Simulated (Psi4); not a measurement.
# CH6GeSi (SMILES [CH2]1[SiH2][GeH2]1): a chain of runs

Aim: a geometry optimisation (singlet CH6GeSi, wB97X-D/def2-SVPD), then a single-point energy (doublet CH6GeSi+, U-wB97X-D/def2-SVPD), then a structure relaxation (doublet CH6GeSi+, U-wB97X-D/def2-SVPD), then a single-point energy (doublet CH6GeSi−, U-wB97X-D/def2-SVPD), then a geometry optimisation (doublet CH6GeSi−, U-wB97X-D/def2-SVPD) of CH6GeSi. 

The calculation is run with Psi4 1.11.

## (1) The structure to begin with

CH6GeSi: 9 atoms, total charge 0, spin state singlet. As SMILES, `[CH2]1[SiH2][GeH2]1`. The shape is that of a PBE0-D4/def2-TZVP optimisation. The run starts from this shape.

Bond lengths: C1–Si2 1.880 Å, C1–Ge3 2.007 Å, Si2–Ge3 2.297 Å, C1–H4 1.087 Å, C1–H5 1.087 Å, Si2–H6 1.482 Å, Si2–H7 1.482 Å, Ge3–H8 1.529 Å, Ge3–H9 1.529 Å. Some angles: C1–Si2–Ge3 56.4°, Si2–C1–Ge3 72.4°, C1–Ge3–Si2 51.3°, C1–Si2–H6 117.1°, C1–Si2–H7 117.1°, Ge3–Si2–H6 121.0°, Ge3–Si2–H7 120.9°, Si2–C1–H4 117.9°, Si2–C1–H5 117.9°, Ge3–C1–H4 115.8°.

## (2) A geometry optimisation at wB97X-D/def2-SVPD (density fitting) (run 1)

ch6gesi.inp reads:

```
memory 1.6 GB

molecule {
  C     -0.726700     0.082100    -0.693700
  Si     0.887500     0.879500    -0.151400
  Ge    -0.040700    -0.948100     0.885700
  H     -1.647500     0.636600    -0.532900
  H     -0.737600    -0.453300    -1.639500
  H      0.802100     2.227300     0.458900
  H      2.050400     0.731400    -1.058000
  H      0.399400    -2.377500     0.568600
  H     -0.898400    -0.824300     2.145300
  symmetry c1
}

set basis def2-SVPD

opt("wb97x-d")
```

Command:

```bash
psi4 -n 1 ch6gesi.inp ch6gesi.out
```

ch6gesi.out:

```text
[...]
  Running in c1 symmetry.
[...]
  Nuclear repulsion =  255.336102647760811
[...]
  Multiplicity = 1
[...]
  Nalpha       = 29
  Nbeta        = 29
[...]
    Number of basis functions: 130
[...]
   @DF-RKS iter   1: -2406.35411539827646   -2.05602e+00   1.88146e-02 DIIS/ADIIS
[...]
   @DF-RKS iter   8: -2407.83505435202369   -7.27596e-12   1.97848e-09 DIIS
[...]
  @DF-RKS Final Energy: -2407.83505435202369
   => Energetics <=
    Nuclear Repulsion Energy =            254.8150085764563642
    One-Electron Energy =               -3858.3657858777223737
    Two-Electron Energy =                1275.0936407298086124
    DFT Exchange-Correlation Energy =     -79.3748241137593453
    Empirical Dispersion Energy =          -0.0030936668073707
    VV10 Nonlocal Energy =                  0.0000000000000000
    Total Energy =                      -2407.8350543520236897
[...]
  -Total Gradient:
     Atom            X                  Y                   Z
    ------   -----------------  -----------------  -----------------
       1        0.000026193366    -0.000018548389     0.000031437405
       2        0.000081382453    -0.000048079359     0.000121141924
       3        0.000071361093    -0.000129352509     0.000189089542
       4        0.000094284402    -0.000030930075     0.000067730942
       5        0.000066796583     0.000001253311     0.000097848189
       6        0.000112700415    -0.000086904781     0.000148966732
       7        0.000093535058    -0.000068195952     0.000170604256
       8        0.000009269336    -0.000075232836     0.000063634127
       9       -0.000002150270    -0.000063353558     0.000077301423
[...]
```

The script printed:

```text
Optimizer: Optimization complete!
```

Wall time 49 s (1 thread of Intel Xeon 6975P-C (Granite Rapids), shared host); peak memory 1.2 GiB.

Step by step:

```csv
step,energy from the first frame kept (eV),largest force (eV/Å)
0,0.0000,0.3119
1,-0.0044,0.0712
2,-0.0046,0.0270
3,-0.0047,0.0123
```

After the run. Bond lengths: C1–Si2 1.894 Å, C1–Ge3 2.003 Å, Si2–Ge3 2.304 Å, C1–H4 1.096 Å, C1–H5 1.096 Å, Si2–H6 1.484 Å, Si2–H7 1.484 Å, Ge3–H8 1.527 Å, Ge3–H9 1.527 Å. Some angles: C1–Si2–Ge3 56.0°, Si2–C1–Ge3 72.4°, C1–Ge3–Si2 51.6°, C1–Si2–H6 117.0°, C1–Si2–H7 117.0°, Ge3–Si2–H6 120.8°, Ge3–Si2–H7 120.8°, Si2–C1–H4 117.9°, Si2–C1–H5 118.0°, Ge3–C1–H4 116.2°.

## (3) The doublet cation: a single-point energy at U-wB97X-D/def2-SVPD (density fitting) (run 2)

input.dat reads:

```
memory 1600 mb

molecule molecule1 {
  1 2
  C     -1.38071705     0.14635173    -1.30849550
  Si     1.69106867     1.66952957    -0.28212099
  Ge    -0.08102768    -1.79318191     1.67189739
  H     -3.13516902     1.20561314    -1.01330138
  H     -1.40652693    -0.86490686    -3.11512659
  H      1.52477088     4.21750210     0.87873777
  H      3.89139207     1.38219104    -1.99776933
  H      0.75924282    -4.48839434     1.07893157
  H     -1.68959657    -1.55645592     4.05480802
  units au
  symmetry c1
}

set {
  basis def2-SVPD
  reference uks
}

result, w = energy('wb97x-d', return_wfn=True)
print_variables()
```

Command:

```bash
psi4 -n 1 input.dat output.dat
```

output.dat:

```text
[...]
  Running in c1 symmetry.
[...]
  Nuclear repulsion =  254.815005258624097
[...]
  Multiplicity = 2
[...]
  Nalpha       = 29
  Nbeta        = 28
[...]
    Number of basis functions: 130
[...]
   @DF-UKS iter   1: -2406.21104920779635   -1.93159e+00   1.83201e-02 DIIS/ADIIS
[...]
   @DF-UKS iter  12: -2407.51704384783670   -1.16381e-07   8.19862e-07 DIIS
[...]
   @S^2 Observed:                7.523527493E-01
[...]
  @DF-UKS Final Energy: -2407.51704384783670
   => Energetics <=
    Nuclear Repulsion Energy =            254.8150052586240975
    One-Electron Energy =               -3844.6067452787829097
    Two-Electron Energy =                1261.5120006550268954
    DFT Exchange-Correlation Energy =     -79.2342108154040403
    Empirical Dispersion Energy =          -0.0030936673010653
    VV10 Nonlocal Energy =                  0.0000000000000000
    Total Energy =                      -2407.5170438478367032
[...]
 Multipole Moments:
 ------------------------------------------------------------------------------------
     Multipole            Electronic (a.u.)      Nuclear  (a.u.)        Total (a.u.)
 ------------------------------------------------------------------------------------
 L = 1.  Multiply by 2.5417464519 to convert [e a0] to [Debye]
 Dipole X            :         -0.5611550            0.7998669            0.2387120
 Dipole Y            :         -6.9302673            7.4780763            0.5478090
 Dipole Z            :          6.3675022           -6.7107264           -0.3432242
 Magnitude           :                                                    0.6891161
[...]
```

It took 16 s on 1 thread of Intel Xeon 6975P-C (Granite Rapids), shared host; peak memory 1.1 GiB.

## (4) The doublet cation: a geometry optimisation at U-wB97X-D/def2-SVPD (density fitting) (run 3)

job.dat reads:

```
memory 1600 MB

molecule {
  1 2
  C     -0.730644     0.077446    -0.692426
  Si     0.894875     0.883477    -0.149292
  Ge    -0.042878    -0.948911     0.884730
  H     -1.659060     0.637983    -0.536216
  H     -0.744302    -0.457689    -1.648454
  H      0.806874     2.231806     0.465008
  H      2.059236     0.731424    -1.057174
  H      0.401774    -2.375156     0.570946
  H     -0.894096    -0.823641     2.145712
  symmetry c1
}

set {
  basis def2-SVPD
  reference uks
  geom_maxiter 50
}

result, w = optimize("wb97x-d", return_wfn=True)
print_variables()
```

Command:

```bash
psi4 -n 1 job.dat job.out
```

job.out:

```text
[...]
  Running in c1 symmetry.
[...]
  Nuclear repulsion =  254.815005157798794
[...]
  Multiplicity = 2
[...]
  Nalpha       = 29
  Nbeta        = 28
[...]
    Number of basis functions: 130
[...]
   @DF-UKS iter   1: -2406.21105129504394   -1.93160e+00   1.83200e-02 DIIS/ADIIS
[...]
   @DF-UKS iter   8: -2407.54448850088647   -8.18545e-12   5.86392e-09 DIIS
[...]
   @S^2 Observed:                7.530282433E-01
[...]
  @DF-UKS Final Energy: -2407.54448850088647
   => Energetics <=
    Nuclear Repulsion Energy =            244.6892770714376582
    One-Electron Energy =               -3824.8894345569183315
    Two-Electron Energy =                1251.8857459759985886
    DFT Exchange-Correlation Energy =     -79.2271285386424040
    Empirical Dispersion Energy =          -0.0029484527623342
    VV10 Nonlocal Energy =                  0.0000000000000000
    Total Energy =                      -2407.5444885008864730
[...]
  -Total Gradient:
     Atom            X                  Y                   Z
    ------   -----------------  -----------------  -----------------
       1        0.000088236526    -0.000020335318     0.000092364157
       2       -0.000030814701    -0.000043679489     0.000017860243
       3        0.000033065405     0.000061581980    -0.000033118482
       4        0.000001517946    -0.000008665891    -0.000008545623
       5       -0.000010012859     0.000005036548     0.000005275377
       6        0.000018022554    -0.000013499779     0.000025136149
       7        0.000016138075    -0.000011559732     0.000027441989
       8        0.000019187525    -0.000003508551     0.000021075843
       9        0.000020199836    -0.000005189328     0.000019697756
[...]
```

On the terminal:

```text
Optimizer: Optimization complete!
```

Wall time 2.4 min (1 thread of Intel Xeon 6975P-C (Granite Rapids), shared host); peak memory 1.2 GiB.

Steps, from the record of the run:

```
step  energy from the first frame kept (eV)  largest force (eV/Å)
   0                                 0.0000                3.5599
   1                                -0.4983                1.8595
   2                                -0.6829                0.8125
   3                                -0.7250                0.3365
   4                                -0.7404                0.2124
   5                                -0.7458                0.0702
   6                                -0.7466                0.0282
   7                                -0.7468                0.0158
   8                                -0.7468                0.0067
```

After the run. Bond lengths: C1–Si2 1.853 Å, C1–Ge3 1.959 Å, C1–H4 1.098 Å, C1–H5 1.098 Å, Si2–H6 1.473 Å, Si2–H7 1.473 Å, Ge3–H8 1.517 Å, Ge3–H9 1.517 Å. Some angles: Si2–C1–Ge3 86.4°, C1–Si2–H6 119.1°, C1–Si2–H7 119.1°, Si2–C1–H4 115.2°, Si2–C1–H5 115.2°, Ge3–C1–H4 111.8°, Ge3–C1–H5 111.8°, C1–Ge3–H8 118.5°, C1–Ge3–H9 118.5°, H6–Si2–H7 121.0°. A long bond or contact: Si2–Ge3 2.611 Å.

## (5) The doublet anion: a single-point energy at U-wB97X-D/def2-SVPD (density fitting) (run 4)

input.dat reads:

```
memory 1.6 GB

molecule system {
  -1 2
  C     -0.730644     0.077446    -0.692426
  Si     0.894875     0.883477    -0.149292
  Ge    -0.042878    -0.948911     0.884730
  H     -1.659060     0.637983    -0.536216
  H     -0.744302    -0.457689    -1.648454
  H      0.806874     2.231806     0.465008
  H      2.059236     0.731424    -1.057174
  H      0.401774    -2.375156     0.570946
  H     -0.894096    -0.823641     2.145712
  units angstrom
  symmetry c1
}

set {
  reference uks
}

E, wfn = energy('wb97x-d/def2-SVPD', return_wfn=True)
```

Command:

```bash
psi4 -n 1 input.dat output.dat
```

output.dat:

```text
[...]
  Running in c1 symmetry.
[...]
  Nuclear repulsion =  254.815005157798794
[...]
  Multiplicity = 2
[...]
  Nalpha       = 30
  Nbeta        = 29
[...]
    Number of basis functions: 130
[...]
   @DF-UKS iter   1: -2405.87757634218224   -1.59813e+00   1.96900e-02 DIIS/ADIIS
[...]
   @DF-UKS iter  25: -2407.76498781653390   -7.26563e-07   8.02816e-07 DIIS
[...]
   @S^2 Observed:                7.521839692E-01
[...]
  @DF-UKS Final Energy: -2407.76498781653390
   => Energetics <=
    Nuclear Repulsion Energy =            254.8150051577987938
    One-Electron Energy =               -3867.9721068464623386
    Two-Electron Energy =                1284.8270272344859677
    DFT Exchange-Correlation Energy =     -79.4318196950553244
    Empirical Dispersion Energy =          -0.0030936673010108
    VV10 Nonlocal Energy =                  0.0000000000000000
    Total Energy =                      -2407.7649878165339032
[...]
 Multipole Moments:
 ------------------------------------------------------------------------------------
     Multipole            Electronic (a.u.)      Nuclear  (a.u.)        Total (a.u.)
 ------------------------------------------------------------------------------------
 L = 1.  Multiply by 2.5417464519 to convert [e a0] to [Debye]
 Dipole X            :         -2.1521243            0.7998669           -1.3522574
 Dipole Y            :         -7.3153122            7.4780763            0.1627641
 Dipole Z            :          5.4377183           -6.7107265           -1.2730082
 Magnitude           :                                                    1.8643074
[...]
```

It took 26 s on 1 thread of Intel Xeon 6975P-C (Granite Rapids), shared host; peak memory 1.1 GiB.

## (6) The doublet anion: a structure relaxation at U-wB97X-D/def2-SVPD (density fitting) (run 5)

job.inp reads:

```
memory 1600 MB

molecule {
  -1 2
  C     -0.730644     0.077446    -0.692426
  Si     0.894875     0.883477    -0.149292
  Ge    -0.042878    -0.948911     0.884730
  H     -1.659060     0.637983    -0.536216
  H     -0.744302    -0.457689    -1.648454
  H      0.806874     2.231806     0.465008
  H      2.059236     0.731424    -1.057174
  H      0.401774    -2.375156     0.570946
  H     -0.894096    -0.823641     2.145712
  symmetry c1
}

set basis def2-SVPD
set reference uks
set geom_maxiter 50

result, w = optimize('wb97x-d', return_wfn=True)
print_variables()
```

Command:

```bash
psi4 -i job.inp -o job.out -n 1
```

job.out:

```text
[...]
  Running in c1 symmetry.
[...]
  Nuclear repulsion =  254.815005157798794
[...]
  Multiplicity = 2
[...]
  Nalpha       = 30
  Nbeta        = 29
[...]
    Number of basis functions: 130
[...]
   @DF-UKS iter   1: -2405.87757634218224   -1.59813e+00   1.96900e-02 DIIS/ADIIS
[...]
   @DF-UKS iter   8: -2407.84991440979729   -1.59162e-11   6.18074e-09 DIIS
[...]
   @S^2 Observed:                7.656659874E-01
[...]
  @DF-UKS Final Energy: -2407.84991440979729
   => Energetics <=
    Nuclear Repulsion Energy =            221.2235070793756222
    One-Electron Energy =               -3803.1616768744434012
    Two-Electron Energy =                1253.4973786939945057
    DFT Exchange-Correlation Energy =     -79.4059116432909065
    Empirical Dispersion Energy =          -0.0032116654329720
    VV10 Nonlocal Energy =                  0.0000000000000000
    Total Energy =                      -2407.8499144097968383
[...]
  -Total Gradient:
     Atom            X                  Y                   Z
    ------   -----------------  -----------------  -----------------
       1       -0.000035278706    -0.000050140725     0.000022255521
       2       -0.000066872006    -0.000039132761    -0.000019688758
       3        0.000001926706    -0.000008909854     0.000008772867
       4       -0.000064274349    -0.000074240702     0.000020592687
       5       -0.000053937622    -0.000062196013     0.000007115364
       6       -0.000046719660    -0.000019693188    -0.000027974594
       7       -0.000051852301    -0.000012978544    -0.000022291215
       8       -0.000000019711    -0.000022682045     0.000021079491
       9       -0.000000034329    -0.000016464346     0.000025176507
[...]
```

Standard output:

```text
Optimizer: Optimization complete!
```

Run time: 6.4 min. Hardware: 1 thread of Intel Xeon 6975P-C (Granite Rapids), shared host; peak memory 1.2 GiB.

The path in brief:

```csv
step,energy from the first frame kept (eV),largest force (eV/Å)
0,0.0000,1.2525
1,-0.0970,0.8661
2,-0.2013,0.8188
3,-0.4032,1.3577
4,-0.9781,2.1733
5,-1.5435,2.0281
6,-1.9423,1.8039
7,-2.1059,1.2311
8,-2.0866,1.7582
9,-2.2395,0.6100
10,-2.2870,0.4615
11,-2.2957,0.1547
12,-2.3056,0.1239
13,-2.3104,0.0632
14,-2.3108,0.0341
15,-2.3109,0.0198
16,-2.3110,0.0137
17,-2.3110,0.0095
18,-2.3110,0.0052
```

After the run. Bond lengths: C1–Si2 1.838 Å, Si2–Ge3 2.455 Å, C1–H4 1.097 Å, C1–H5 1.097 Å, Si2–H6 1.511 Å, Si2–H7 1.511 Å, Ge3–H8 1.601 Å, Ge3–H9 1.601 Å. Some angles: C1–Si2–Ge3 114.7°, C1–Si2–H6 108.1°, C1–Si2–H7 108.1°, Ge3–Si2–H6 110.3°, Ge3–Si2–H7 110.4°, Si2–C1–H4 121.3°, Si2–C1–H5 121.3°, Si2–Ge3–H8 93.9°, Si2–Ge3–H9 93.8°, H6–Si2–H7 104.7°.

## (7) Summary of results

| quantity | value |
| --- | --- |
| run 1, wB97X-D/def2-SVPD: total energy at the end | -2407.83505 Eh |
| run 1, wB97X-D/def2-SVPD: dipole moment | 0.29 D |
| run 1, wB97X-D/def2-SVPD: HOMO energy | -8.36 eV |
| run 1, wB97X-D/def2-SVPD: LUMO energy | 1.29 eV |
| run 1, wB97X-D/def2-SVPD: HOMO–LUMO gap | 9.64 eV |
| run 1, wB97X-D/def2-SVPD: dispersion energy | -8.12 kJ/mol |
| doublet cation, run 2: total energy | -2407.51704 Eh |
| doublet cation, run 2: HOMO energy (highest over α and β) | -15.36 eV |
| doublet cation, run 2: LUMO energy (lowest over α and β) | -9.02 eV |
| doublet cation, run 2: dispersion energy | -8.12 kJ/mol |
| doublet cation, run 2: ⟨S²⟩ | 0.752 |
| doublet cation, run 3: total energy at the end | -2407.54449 Eh |
| doublet cation, run 3: HOMO energy (highest over α and β) | -13.54 eV |
| doublet cation, run 3: LUMO energy (lowest over α and β) | -7.59 eV |
| doublet cation, run 3: dispersion energy | -7.74 kJ/mol |
| doublet cation, run 3: ⟨S²⟩ | 0.753 |
| doublet anion, run 4: total energy | -2407.76499 Eh |
| doublet anion, run 4: HOMO energy (highest over α and β) | 1.88 eV |
| doublet anion, run 4: LUMO energy (lowest over α and β) | 5.08 eV |
| doublet anion, run 4: dispersion energy | -8.12 kJ/mol |
| doublet anion, run 4: ⟨S²⟩ | 0.752 |
| doublet anion, run 5: total energy at the end | -2407.84991 Eh |
| doublet anion, run 5: HOMO energy (highest over α and β) | -2.16 eV |
| doublet anion, run 5: LUMO energy (lowest over α and β) | 3.67 eV |
| doublet anion, run 5: dispersion energy | -8.43 kJ/mol |
| doublet anion, run 5: ⟨S²⟩ | 0.766 |
| adiabatic electron affinity (to the doublet anion, no zero-point term) | 0.404 eV |
| adiabatic ionisation energy (to the doublet cation, no zero-point term) | 7.907 eV |

What this shows: The adiabatic electron affinity (to the doublet anion, no zero-point term) is 0.40 eV (9.3 kcal/mol). The second species lost a bond as it relaxed, so this leads to another structure. The adiabatic ionisation energy (to the doublet cation, no zero-point term) is 7.91 eV (763 kJ/mol). The optimisation (run 1, wB97X-D/def2-SVPD) took 4 steps and changed the energy by -0.005 eV. The optimisation (doublet cation, run 3) took 9 steps and changed the energy by -0.747 eV. The HOMO (doublet anion, run 4) lies at positive energy, 1.88 eV; only total energies tell whether the electron is bound.
